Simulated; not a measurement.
# CCl2F2: one candidate structure, part 3 of 4

Aim: relax CCl2F2 from this start, SrFe2As2 type (Fmmm, No. 69), and see where it ends.

DFT PBE, scalar-relativistic, plane waves, PAW.

**4. Coarse relaxation (candidate A)**

File input.yaml:

```yaml
crystal:
  lattice:
    - [0.0, 3.4935165215, 7.5856421428]
    - [2.0849381012, 0.0, 7.5856421428]
    - [2.0849381012, 3.4935165215, 0.0]
  atoms:
    - { symbol: C, position: [0.0, 0.0, 0.0], spin: 0.67 }
    - { symbol: Cl, position: [0.75, 0.75, 0.75] }
    - { symbol: Cl, position: [0.25, 0.25, 0.25] }
    - { symbol: F, position: [0.425255352, 0.425255352, 0.574744648], spin: -0.29 }
    - { symbol: F, position: [0.574744648, 0.574744648, 0.425255352], spin: -0.29 }
basis:
  ecutwfc: 420
kpoints:
  mp_grid: { grid: [6, 6, 6] }
hamiltonian:
  xc: pbe
scf:
  occupations: { method: gaussian, width: 0.1 }
  lower_state_search: "off"
output:
  forces: true
  stress: true
  eigenvalues: true
  populations: true
magnetization:
  spin_polarized: true
relax:
  adjacent_minimum: "off"
  f_tol: 0.04
  max_steps: 70
  cell: { stress_tol: 0.4 }
```

The run is started by

```sh
$ dft run input.yaml --threads 1 --pin off --max-ram 2560MiB --backend cpu --events-out ev --progress --plain --runs-dir out
```

The program printed:

```text
Warning: RAYON_NUM_THREADS=1 ignored (pool sized by the plan → 1); use --threads N
basis.fft_grid_basis auto: the FFT boxes are laid along the combinations [[1, -1, 0], [0, 1, 0], [0, 0, 1]] of the cell's own vectors, 4.068, 7.867 and 4.068 Å long. The dense box has 30×54×30 points. Along the cell's own vectors, as sized, it would have 60×54×30, 2.00 times as many. basis.fft_grid_basis: typed keeps the cell's own vectors: state it where this run's energies or levels are differenced outside the engine with another run's, or held beside a run that keeps those vectors.
Engine: dft, aarch64-unknown-linux-gnu
Pseudopotentials: kind: paw
Pseudopotential: C, paw, valence charge 4, recommended cutoff 420 eV (normal), C.paw
Pseudopotential: Cl, paw, valence charge 7, recommended cutoff 420 eV (normal), Cl.paw
Pseudopotential: F, paw, valence charge 7, recommended cutoff 420 eV (normal), F.paw
Functional definition: PBE
  parameter kappa = 0.804
  parameter beta = 0.06672455060314922
  exchange = pbe_x(kappa = kappa, mu = beta*pi^2/3)
  correlation = pbe_c(beta = beta)
Crystal: 5 atoms, lattice volume = 110.504 Å³
Basis set: ecut = 420 eV, 2141 PW (Γ), FFT grids on a1−a2, a2, a3, exchange–correlation on 60×108×60 points (8 copies of the dense FFT grid, shifted against one another)
Bands: 22, of which v1, the nominal top of the filled ones, is band 16 counted from 1 (15 counted from 0)
Symmetry: 8 space group operations
Space group: Fmmm (ITA 69), of the structure as read, at distance tolerance 4.8e-5 Å
Magnetic group: BNS 69.521 (UNI 619), of the structure as read, at distance tolerance 4.8e-5 Å
k-points: 46 of 216
Non-local potential: C, projectors of the file, l = 0: 2, l = 1: 2, l = 2: 1
Non-local potential: Cl, projectors of the file, l = 0: 2, l = 1: 2, l = 2: 2
Non-local potential: F, projectors of the file, l = 0: 2, l = 1: 2, l = 2: 1
PAW form: soft (Blöchl's): semilocal exchange-correlation on the pseudo side does not see the compensation charge
PAW one-centre angular grid: C, 110 points (default); XC on 64 Gauss nodes
PAW one-centre angular grid: Cl, 110 points (default); XC on 64 Gauss nodes
PAW one-centre angular grid: F, 110 points (default); XC on 64 Gauss nodes
Starting moments: Σ|m| = 1.25 μB on 3 of 5 sites
Initial wavefunctions: pseudopotential atomic-orbital guess
Functional: x = pbe(κ = 0.804, μ = 0.2195149727645171), c = pbe(β = 0.06672455060314922)
SCF iter   1: F=—  HF=-4015.106296 eV  |F-HF|=—  |Δ(HF+E_count)|=         —  Δρ=3.13e-2 (↑3.13e-2 ↓2.08e-2)  dr2=4.55e0  dr2_m=8.66e-2  M=-0.213 μB ∫|m|=0.671 μB  β_m=0.30  ethr=3.10e-3  ⟨swp⟩=6.2  Hψ=10156  notcnv=0
preconditioner: auto → Kerker (q_TF=auto, 2.219 Å⁻¹)  [metal: Δε(μ)=0.001 eV  Ē_g=10.987 eV  σ=0.100 eV  W_gap=0.01  n_scr=26 (ndim 8)  ℏωp=20.0 eV  f_vac=0.150  D(μ)=4.38/eV (n_scr^D=32)]
spin=Collinear: Kerker preconditioning applied to the charge; magnetization (m = ρ↑ − ρ↓) channel mixes plain (no charge-response kernel on spin).
SCF iter   2: F=—  HF=-4014.623878 eV  |F-HF|=—  |Δ(HF+E_count)|=   4.82e-1  Δρ=1.46e-2 (↑1.41e-2 ↓1.46e-2)  dr2=3.65e-1  dr2_m=2.26e-2  M=0.147 μB ∫|m|=1.006 μB  β_m=0.30  ethr=3.10e-3  ⟨swp⟩=2.0  Hψ=3093  notcnv=0  defer=39
SCF iter   3: F=—  HF=-4014.610800 eV  |F-HF|=—  |Δ(HF+E_count)|=   1.31e-2  Δρ=1.42e-2 (↑1.42e-2 ↓7.82e-3)  dr2=3.10e-1  dr2_m=5.92e-2  M=0.381 μB ∫|m|=0.987 μB  β_m=0.30  ethr=1.14e-3  ⟨swp⟩=2.0  Hψ=2731  notcnv=0  defer=138
SCF iter   4: F=—  HF=-4014.617378 eV  |F-HF|=—  |Δ(HF+E_count)|=   6.58e-3  Δρ=1.40e-2 (↑1.40e-2 ↓6.56e-3)  dr2=2.64e-1  dr2_m=5.56e-2  M=0.338 μB ∫|m|=1.244 μB  β_m=1.00  ethr=9.68e-4  ⟨swp⟩=1.3  Hψ=2205  notcnv=0  defer=104
SCF iter   5: F=—  HF=-4014.671864 eV  |F-HF|=—  |Δ(HF+E_count)|=   5.45e-2  Δρ=1.50e-2 (↑1.50e-2 ↓6.01e-3)  dr2=8.93e-1  dr2_m=3.85e-2  M=0.037 μB ∫|m|=0.970 μB  β_m=0.30  ethr=8.25e-4  ⟨swp⟩=2.1  Hψ=3966  notcnv=0  defer=104
SCF iter   6: F=—  HF=-4014.658769 eV  |F-HF|=—  |Δ(HF+E_count)|=   1.31e-2  Δρ=1.89e-2 (↑1.89e-2 ↓2.06e-3)  dr2=5.86e-1  dr2_m=8.57e-2  M=0.357 μB ∫|m|=1.545 μB  β_m=1.00  ethr=8.25e-4  ⟨swp⟩=2.0  Hψ=3250  notcnv=0  defer=104
SCF iter   7: F=—  HF=-4014.677496 eV  |F-HF|=—  |Δ(HF+E_count)|=   1.87e-2  Δρ=1.24e-2 (↑1.24e-2 ↓4.12e-3)  dr2=6.58e-1  dr2_m=2.29e-2  M=0.412 μB ∫|m|=1.628 μB  β_m=0.30  ethr=8.25e-4  ⟨swp⟩=2.0  Hψ=2764  notcnv=0  defer=104
SCF iter   8: F=—  HF=-4014.642700 eV  |F-HF|=—  |Δ(HF+E_count)|=   3.48e-2  Δρ=4.23e-3 (↑4.23e-3 ↓2.37e-3)  dr2=9.19e-2  dr2_m=3.59e-3  M=0.327 μB ∫|m|=1.439 μB  β_m=0.30  ethr=8.25e-4  ⟨swp⟩=1.9  Hψ=2550  notcnv=0  defer=104
SCF iter   9: F=—  HF=-4014.654069 eV  |F-HF|=—  |Δ(HF+E_count)|=   1.14e-2  Δρ=1.02e-2 (↑1.02e-2 ↓2.48e-3)  dr2=2.59e-1  dr2_m=1.71e-2  M=0.306 μB ∫|m|=1.641 μB  β_m=1.00  ethr=2.87e-4  ⟨swp⟩=1.0  Hψ=2229  notcnv=0  defer=104
SCF iter  10: F=—  HF=-4014.651911 eV  |F-HF|=—  |Δ(HF+E_count)|=   2.16e-3  Δρ=1.20e-2 (↑1.20e-2 ↓3.57e-3)  dr2=3.17e-1  dr2_m=1.83e-2  M=0.256 μB ∫|m|=1.764 μB  β_m=1.00  ethr=2.87e-4  ⟨swp⟩=1.0  Hψ=1908  notcnv=0  defer=104
SCF iter  11: F=—  HF=-4014.641665 eV  |F-HF|=—  |Δ(HF+E_count)|=   1.02e-2  Δρ=8.69e-3 (↑8.69e-3 ↓5.26e-3)  dr2=3.32e-1  dr2_m=1.54e-2  M=0.006 μB ∫|m|=1.631 μB  β_m=0.30  ethr=2.87e-4  ⟨swp⟩=1.5  Hψ=2373  notcnv=0  defer=104
SCF iter  12: F=—  HF=-4014.670094 eV  |F-HF|=—  |Δ(HF+E_count)|=   2.84e-2  Δρ=1.95e-2 (↑1.95e-2 ↓6.08e-3)  dr2=7.24e-1  dr2_m=5.08e-2  M=0.246 μB ∫|m|=1.974 μB  β_m=1.00  ethr=2.87e-4  ⟨swp⟩=2.0  Hψ=3130  notcnv=0  defer=104
SCF iter  13: F=—  HF=-4014.657706 eV  |F-HF|=—  |Δ(HF+E_count)|=   1.24e-2  Δρ=2.02e-2 (↑2.02e-2 ↓8.64e-3)  dr2=8.74e-1  dr2_m=3.87e-2  M=0.200 μB ∫|m|=2.145 μB  β_m=1.00  ethr=2.87e-4  ⟨swp⟩=1.4  Hψ=2310  notcnv=0  defer=104
SCF iter  14: F=—  HF=-4014.705939 eV  |F-HF|=—  |Δ(HF+E_count)|=   4.82e-2  Δρ=2.91e-2 (↑2.91e-2 ↓1.26e-2)  dr2=1.72e0  dr2_m=7.68e-2  M=0.133 μB ∫|m|=2.422 μB  β_m=1.00  ethr=2.87e-4  ⟨swp⟩=1.0  Hψ=2143  notcnv=0  defer=104
SCF iter  15: F=—  HF=-4014.628800 eV  |F-HF|=—  |Δ(HF+E_count)|=   7.71e-2  Δρ=2.08e-2 (↑2.08e-2 ↓1.52e-2)  dr2=1.28e0  dr2_m=1.42e-2  M=0.012 μB ∫|m|=2.440 μB  β_m=0.30  ethr=2.87e-4  ⟨swp⟩=1.5  Hψ=2246  notcnv=0  defer=104
Mixer restart at iter 15: flushing history
spin-set hold released at iteration 15 (site moments' squared step at or under half its running peak, from the soft ceiling on): the magnetisation degrees of freedom join the quasi-Newton model from the next iteration; the mixer history was flushed
SCF iter  16: F=—  HF=-4014.713385 eV  |F-HF|=—  |Δ(HF+E_count)|=   8.46e-2  Δρ=5.62e-2 (↑5.62e-2 ↓9.53e-3)  dr2=2.88e0  dr2_m=9.67e-1  M=0.349 μB ∫|m|=0.977 μB  β_m=0.16  ethr=2.87e-4  ⟨swp⟩=2.0  Hψ=4520  notcnv=0  defer=109  recentre
SCF iter  17: F=—  HF=-4014.570746 eV  |F-HF|=—  |Δ(HF+E_count)|=   1.43e-1  Δρ=1.10e-2 (↑4.37e-3 ↓1.10e-2)  dr2=5.92e-2  dr2_m=5.13e-2  M=0.131 μB ∫|m|=1.971 μB  β_m=0.32  ethr=2.87e-4  ⟨swp⟩=2.0  Hψ=3885  notcnv=0  defer=111
SCF iter  18: F=—  HF=-4014.608578 eV  |F-HF|=—  |Δ(HF+E_count)|=   3.78e-2  Δρ=2.13e-2 (↑2.13e-2 ↓6.68e-3)  dr2=2.82e-1  dr2_m=1.94e-1  M=0.130 μB ∫|m|=1.498 μB  β_m=0.14  ethr=1.85e-4  ⟨swp⟩=1.0  Hψ=2643  notcnv=0  defer=111  recentre
SCF iter  19: F=—  HF=-4014.586137 eV  |F-HF|=—  |Δ(HF+E_count)|=   2.24e-2  Δρ=9.29e-3 (↑9.17e-3 ↓9.29e-3)  dr2=8.17e-3  dr2_m=8.13e-2  M=0.150 μB ∫|m|=1.806 μB  β_m=0.21  ethr=1.85e-4  ⟨swp⟩=1.0  Hψ=1907  notcnv=0  defer=111
SCF iter  20: F=—  HF=-4014.621845 eV  |F-HF|=—  |Δ(HF+E_count)|=   3.57e-2  Δρ=6.17e-3 (↑6.17e-3 ↓5.93e-3)  dr2=2.55e-2  dr2_m=3.41e-2  M=0.074 μB ∫|m|=1.701 μB  β_m=0.74  ethr=2.55e-5  ⟨swp⟩=2.0  Hψ=3459  notcnv=0  defer=111
SCF iter  21: F=—  HF=-4014.648063 eV  |F-HF|=—  |Δ(HF+E_count)|=   2.62e-2  Δρ=9.45e-3 (↑9.45e-3 ↓1.33e-3)  dr2=7.37e-2  dr2_m=2.73e-2  M=0.133 μB ∫|m|=1.411 μB  β_m=0.87  ethr=2.55e-5  ⟨swp⟩=2.0  Hψ=4196  notcnv=0  defer=107
SCF iter  22: F=—  HF=-4014.650956 eV  |F-HF|=—  |Δ(HF+E_count)|=   2.89e-3  Δρ=9.36e-3 (↑9.36e-3 ↓1.05e-3)  dr2=8.95e-2  dr2_m=2.29e-2  M=0.171 μB ∫|m|=1.338 μB  β_m=0.93  ethr=2.55e-5  ⟨swp⟩=1.5  Hψ=2138  notcnv=0  defer=107
SCF iter  23: F=—  HF=-4014.648277 eV  |F-HF|=—  |Δ(HF+E_count)|=   2.68e-3  Δρ=1.19e-3 (↑1.19e-3 ↓3.44e-4)  dr2=8.57e-4  dr2_m=4.86e-4  M=0.164 μB ∫|m|=1.427 μB  β_m=0.97  ethr=2.55e-5  ⟨swp⟩=1.5  Hψ=2406  notcnv=0  defer=107
SCF iter  24: F=—  HF=-4014.648417 eV  |F-HF|=—  |Δ(HF+E_count)|=   1.40e-4  Δρ=4.69e-4 (↑4.69e-4 ↓9.54e-5)  dr2=4.00e-4  dr2_m=6.12e-5  M=0.173 μB ∫|m|=1.406 μB  β_m=0.98  ethr=2.68e-6  ⟨swp⟩=1.5  Hψ=2760  notcnv=0  defer=107
SCF iter  25: F=—  HF=-4014.648424 eV  |F-HF|=—  |Δ(HF+E_count)|=   6.98e-6  Δρ=9.02e-5 (↑9.02e-5 ↓5.25e-5)  dr2=2.25e-5  dr2_m=4.27e-6  M=0.183 μB ∫|m|=1.404 μB  β_m=0.99  ethr=1.25e-6  ⟨swp⟩=1.0  Hψ=1908  notcnv=0  defer=107
SCF iter  26: F=—  HF=-4014.648446 eV  |F-HF|=—  |Δ(HF+E_count)|=   2.16e-5  Δρ=1.43e-4 (↑1.43e-4 ↓2.27e-5)  dr2=2.37e-5  dr2_m=4.85e-6  M=0.191 μB ∫|m|=1.400 μB  β_m=0.99  ethr=7.04e-8  ⟨swp⟩=2.0  Hψ=3018  notcnv=0  defer=107
SCF iter  27: F=—  HF=-4014.648447 eV  |F-HF|=—  |Δ(HF+E_count)|=   1.02e-6  Δρ=3.64e-5 (↑3.64e-5 ↓2.03e-5)  dr2=3.51e-6  dr2_m=4.40e-7  M=0.195 μB ∫|m|=1.394 μB  β_m=1.00  ethr=7.04e-8  ⟨swp⟩=1.0  Hψ=1908  notcnv=0  defer=107
SCF iter  28: F=—  HF=-4014.648447 eV  |F-HF|=—  |Δ(HF+E_count)|=   1.58e-7  Δρ=2.58e-5 (↑2.58e-5 ↓6.66e-6)  dr2=1.40e-6  dr2_m=1.43e-7  M=0.194 μB ∫|m|=1.395 μB  β_m=0.96  ethr=1.10e-8  ⟨swp⟩=1.0  Hψ=1908  notcnv=0  defer=107
iter 29 did not close the SCF: its close was put off for a magnetic moment that had not settled (scf_convergence_deferred on its scf_iter line)
SCF iter  29: F=-4014.648447 eV  HF=-4014.648447 eV  |F-HF|=1.45e-8  |Δ(HF+E_count)|=   6.82e-8  Δρ=6.21e-6 (↑4.48e-6 ↓6.21e-6)  dr2=4.99e-8  dr2_m=2.43e-8  M=0.195 μB ∫|m|=1.394 μB  β_m=0.98  ethr=3.13e-10  ⟨swp⟩=7.2  Hψ=8971  notcnv=0
SCF iter  30: F=—  HF=-4014.648447 eV  |F-HF|=—  |Δ(HF+E_count)|=   6.43e-8  Δρ=7.55e-6 (↑7.55e-6 ↓3.97e-6)  dr2=1.14e-7  dr2_m=1.99e-8  M=0.196 μB ∫|m|=1.393 μB  β_m=0.83  ethr=1.56e-10  ⟨swp⟩=2.1  Hψ=3068  notcnv=0
SCF iter  31: F=-4014.648447 eV  HF=-4014.648447 eV  |F-HF|=1.74e-9  |Δ(HF+E_count)|=   1.31e-8  Δρ=1.01e-6 (↑1.01e-6 ↓9.48e-7)  dr2=3.44e-9  dr2_m=7.76e-10  M=0.196 μB ∫|m|=1.393 μB  ethr=1.56e-10  ⟨swp⟩=2.5  Hψ=6484  notcnv=0
SCF 1 converged in 31 iterations: F = -4014.648447 eV  dr2 = 3.44e-9
relax step   1: F+E_penalty+E_count = -4014.64844733 eV  Δ(F+E_penalty+E_count) = +0.000e0 eV  max|allowed force component| = 1.908e-2 eV/Å  Δτ_max = 0.0000 Å  P = -0.328 GPa  Ω = 110.504 Å³  (31 SCF iters, dr2 threshold 1.00e-7 eV, accepted)
[... 22 lines left out ...]
relax step   2: F+E_penalty+E_count = -4014.65126501 eV  Δ(F+E_penalty+E_count) = -2.818e-3 eV  max|allowed force component| = 1.967e-2 eV/Å  Δτ_max = 0.0089 Å  P = -0.117 GPa  Ω = 110.440 Å³  energy of the carried Pulay correction = +1.506e-4 eV  (12 SCF iters, dr2 threshold 5.00e-7 eV, accepted)
[... 20 lines left out ...]
relax step   3: F+E_penalty+E_count = -4014.65346571 eV  Δ(F+E_penalty+E_count) = -2.201e-3 eV  max|allowed force component| = 3.723e-2 eV/Å  Δτ_max = 0.0042 Å  P = +0.036 GPa  Ω = 110.124 Å³  energy of the carried Pulay correction = +8.018e-4 eV  (13 SCF iters, dr2 threshold 4.40e-7 eV, accepted)
[... 13 lines left out ...]
relax step   4: F+E_penalty+E_count = -4014.65327795 eV  Δ(F+E_penalty+E_count) = +1.878e-4 eV  max|allowed force component| = 3.865e-2 eV/Å  Δτ_max = 0.0000 Å  P = +0.029 GPa  Ω = 110.124 Å³  stress off target by 1.88e-1 GPa  SCF on the basis re-selected at this cell (its energy is not comparable with the rows above)  (8 SCF iters)
basis re-selected at this cell: Δ(F+E_penalty+E_count) = +1.878e-4 eV, ΔP = -0.007 GPa vs the last step (what re-selecting the basis moved, of the pressure what is left beyond the Pulay correction that the steps carried, after the strain that the cell walked since its last selection, with what the two solves' SCF thresholds leave and, on support functions, any second-order correction that the steps lacked; it is no measure of the basis error at this ecutwfc). The dense FFT grid was sized anew with the basis: this SCF ran on 27×54×27 points, the steps before it on 30×54×30, so part of this shift can come from that change (see relax.cell in the input reference). This SCF's stress stands 1.88e-1 GPa from its target on what of the cell is left free (relax.cell.stress_tol is 4.00e-1 GPa) and its largest allowed force component is 3.87e-2 eV/Å (relax.f_tol is 4.00e-2 eV/Å): within both
SCF converged after 8 iterations
Magnetization: 0.2185 μB (16.1092 up, 15.8908 down)
Absolute magnetization: 1.2792 μB (∫|ρ↑−ρ↓|, with the PAW one-centre terms)
Spin contamination: 0.2846 ħ² per cell (⟨S²⟩ above its minimum at these occupations)
Per-site moments (μB) at R_I (Å): [(0.5682944895625994, 0.9745626022779182), (-0.015236361103797254, 0.8542478931881391), (-0.015236361103797249, 0.8542478931881391), (-0.234512264559415, 0.9381530850396094), (-0.23451226455941504, 0.9381530850396094)]
Free energy (F): -4014.653278 eV
Harris-Foulkes:  -4014.653278 eV  (|F-HF|=3.18e-10)
Internal energy: -4014.618666 eV  (E = F + TS)
E sigma→0 (E₀):  -4014.635972 eV
Entropy (-TS):   -0.034612 eV (-6.922 meV/atom)
Fermi energy:    -0.633464 eV
--- Per-component energies (eV) ---
  E_band       = -228.571677
  E_kinetic    = 791.700812
  E_local      = -2147.819795  (includes V_loc(G=0)·N_el)
  E_nonlocal   = 234.764867
  E_hartree    = 755.902000
  E_xc         = -411.856898
  E_vxc        = -494.353643  (∫ρ·V_xc dr)
  E_paw        = -1812.446956  (= ΣΔE_a)
  E_vpaw       = -124.672065  (= ΣTr[D̂ρ^β])
  E_aug_tail   = 0.004216  (compensation charges beyond the density's cutoff)
  E_ewald      = -1424.866913
  E_smearing   = -0.034612  (= −TS)
  E_closure    = -0.000000  (closes the sum)
  Σ components = -4014.653278   (vs F -4014.653278, Δ=0.00e0)
--- Forces (eV/Å), atoms counted from 1 ---
  atom   1  C      0.00000000     0.00000000     0.00000000
  atom   2  Cl    -0.00000000     0.00000000     0.00000000
  atom   3  Cl     0.00000000     0.00000000     0.00000000
  atom   4  F      0.00000000     0.00000000    -0.03865001
  atom   5  F      0.00000000     0.00000000     0.03865001
  max |Σ_I F_I| component: 0.00e0 eV/Å
--- Stress (GPa, compression-positive) ---
        0.061345       0.000000       0.000000
        0.000000      -0.161466       0.000000
        0.000000       0.000000       0.188275
  P = ⅓ Tr σ = 0.0294 GPa (0.294 kbar)
--- Band table (eV; the first three rows and the last of 92) ---
  k-point 0 ↑: bands = ["-20.7289", "-20.2038", "-18.7138", "-12.0620", "-9.5074", "-9.1886", "-5.0916", "-4.1330", "-3.3767", "-2.4247", "-1.9470", "-1.9318", "-1.3927", "-1.1823", "-0.7963", "-0.4540", "-0.4421", "-0.2804", "1.8139", "5.6700", "6.8709", "6.9840"]
  k-point 1 ↑: bands = ["-20.7191", "-20.1997", "-18.4863", "-13.4049", "-9.2691", "-7.8229", "-4.8906", "-4.0992", "-3.2789", "-2.3031", "-2.2508", "-1.9654", "-1.6812", "-1.4117", "-0.9692", "-0.6830", "-0.5422", "0.0644", "1.6038", "4.7249", "6.6317", "7.9089"]
  k-point 2 ↑: bands = ["-20.6997", "-20.1912", "-17.8097", "-15.2028", "-9.4218", "-5.0038", "-4.3067", "-3.9279", "-3.0892", "-2.8148", "-2.5705", "-2.2364", "-1.9143", "-1.7604", "-1.4212", "-0.7902", "-0.6495", "0.6619", "1.1677", "1.5728", "7.7708", "9.2693"]
  k-point 45 ↓: bands = ["-21.1316", "-20.6273", "-18.7319", "-12.0911", "-9.5136", "-8.0888", "-5.1640", "-4.1546", "-3.4934", "-2.7516", "-2.2406", "-2.1330", "-1.6632", "-1.3743", "-1.2401", "-0.4902", "0.2464", "1.4994", "2.1727", "5.9120", "6.8413", "6.9700"]
--- Relaxed structure (3 steps of the walk, 3 accepted, 1 SCFs on fresh bases) ---
  F+E_penalty+E_count = -4014.65327795 eV   max|allowed force component| = 3.865e-2 eV/Å   (the final SCF, on the basis selected at the relaxed cell)
  cell:  # Å, volume = 110.1244 Å³
    - [0.0, 3.4550273472988016, 7.695593211623059]
    - [2.070903983486398, 0.0, 7.695593211623059]
    - [2.070903983486398, 3.4550273472988016, 0.0]
  atoms:
    - { symbol: C, position: [3.4302767847215283e-20, 3.4302767847215283e-20, -3.4302767847215283e-20] }
    - { symbol: Cl, position: [0.7499999999999999, 0.7499999999999999, 0.7499999999999999] }
    - { symbol: Cl, position: [0.24999999999999997, 0.24999999999999997, 0.25] }
    - { symbol: F, position: [0.4261164654028255, 0.4261164654028255, 0.5738835345971744] }
    - { symbol: F, position: [0.5738835345971743, 0.5738835345971743, 0.42611646540282566] }
--- Löwdin populations: 5 sites ---
  site symbol       q [e]    m [muB]
     0      C      3.5240     0.7465
     1     Cl      6.7939    -0.0217
     2     Cl      6.7939    -0.0217
     3      F      7.3478    -0.2480
     4      F      7.3478    -0.2480
  spilling = 0.006015 (of n_electrons = 32.000000)
```

Run time: 74 s. Hardware: 1 thread of Arm Neoverse V2, shared host; peak memory 0.47 GiB.

Relaxation path:

```csv
step,energy from step 1 (eV/cell),largest force component (eV/Å),pressure (GPa),volume (Å³)
1,0.0000,0.0191,-0.33,110.50
2,-0.0028,0.0197,-0.12,110.44
3,-0.0050,0.0372,0.04,110.12
4,-0.0048,0.0386,0.03,110.12
```

Step 1 is the start. Step 4 repeats the geometry before it on a plane-wave basis chosen anew for that cell, so its energy need not be comparable with the rows above.

Lengths and angles in the start's conventional setting:

|  | before | after | change |
| --- | --- | --- | --- |
| a (Å) | 4.170 | 4.142 | -0.7 % |
| b (Å) | 6.987 | 6.910 | -1.1 % |
| c (Å) | 15.171 | 15.391 | +1.4 % |
| volume (Å³/atom) | 22.10 | 22.02 | -0.3 % |
| shortest distance (Å) | 2.085 | 2.071 | -0.7 % |
| space group (0.01 Å) | Fmmm | Fmmm | same |

Forces and stress were held to the start's 8 operations: a distortion of lower symmetry was not tested.

Site by site:

```csv
atom,moment in the atom's sphere (μB),Löwdin electrons
C1,0.57,3.52
Cl2,-0.02,6.79
Cl3,-0.02,6.79
F4,-0.23,7.35
F5,-0.23,7.35
```

The Löwdin counts miss 0.19 of the 32 electrons, which the atomic orbitals do not span, so they are no charges.

(Continued in part 4 of 4.)
